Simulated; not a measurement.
# Ga₂H₂ (triplet): from a generated start to a stationary point

Method: UKS PBE0/def2-TZVP; program: unnamed code, Gaussian basis.

### 1 Starting geometry

4 atoms, charge 0, spin multiplicity 3.

Atoms are counted from 1 here; the program's logs count them from 0.

Bond lengths: Ga1–Ga2 2.269 Å, Ga1–H3 1.535 Å, Ga1–H4 1.535 Å. Angles: Ga2–Ga1–H3 119.9°, Ga2–Ga1–H4 119.9°, H3–Ga1–H4 120.2°.

The start was built by rule and, where that kept it together, relaxed with GFN2-xTB. Sticks and bond lists go by distance. No spin-orbit coupling is included. 

### 2 The run

in.yaml reads:

```yaml
crystal:
  periodic: [false, false, false]
  atoms:
    - {symbol: Ga, position_ang: [-1.107530, 0.000000, 0.000000]}
    - {symbol: Ga, position_ang: [1.161670, 0.000000, 0.000000]}
    - {symbol: H, position_ang: [-1.872530, 1.331100, 0.000000]}
    - {symbol: H, position_ang: [-1.872530, -1.331100, 0.000000]}
basis:
  gaussian: {orbitals: def2-TZVP}
magnetization: {spin_polarized: true, initial_magnetization: 2}
hamiltonian: {xc: pbe0}
relax: {f_tol: 0.004, max_steps: 80}
```

Run with:

```
$ dft run in.yaml --threads 1 --pin off --events-out ev --progress --plain --max-ram 2176MiB
```

What time and memory should one allow on 1 thread of Intel Xeon Platinum 8259CL at 2.50GHz, shared host?

About 39 s, with a peak of 0.29 GiB.
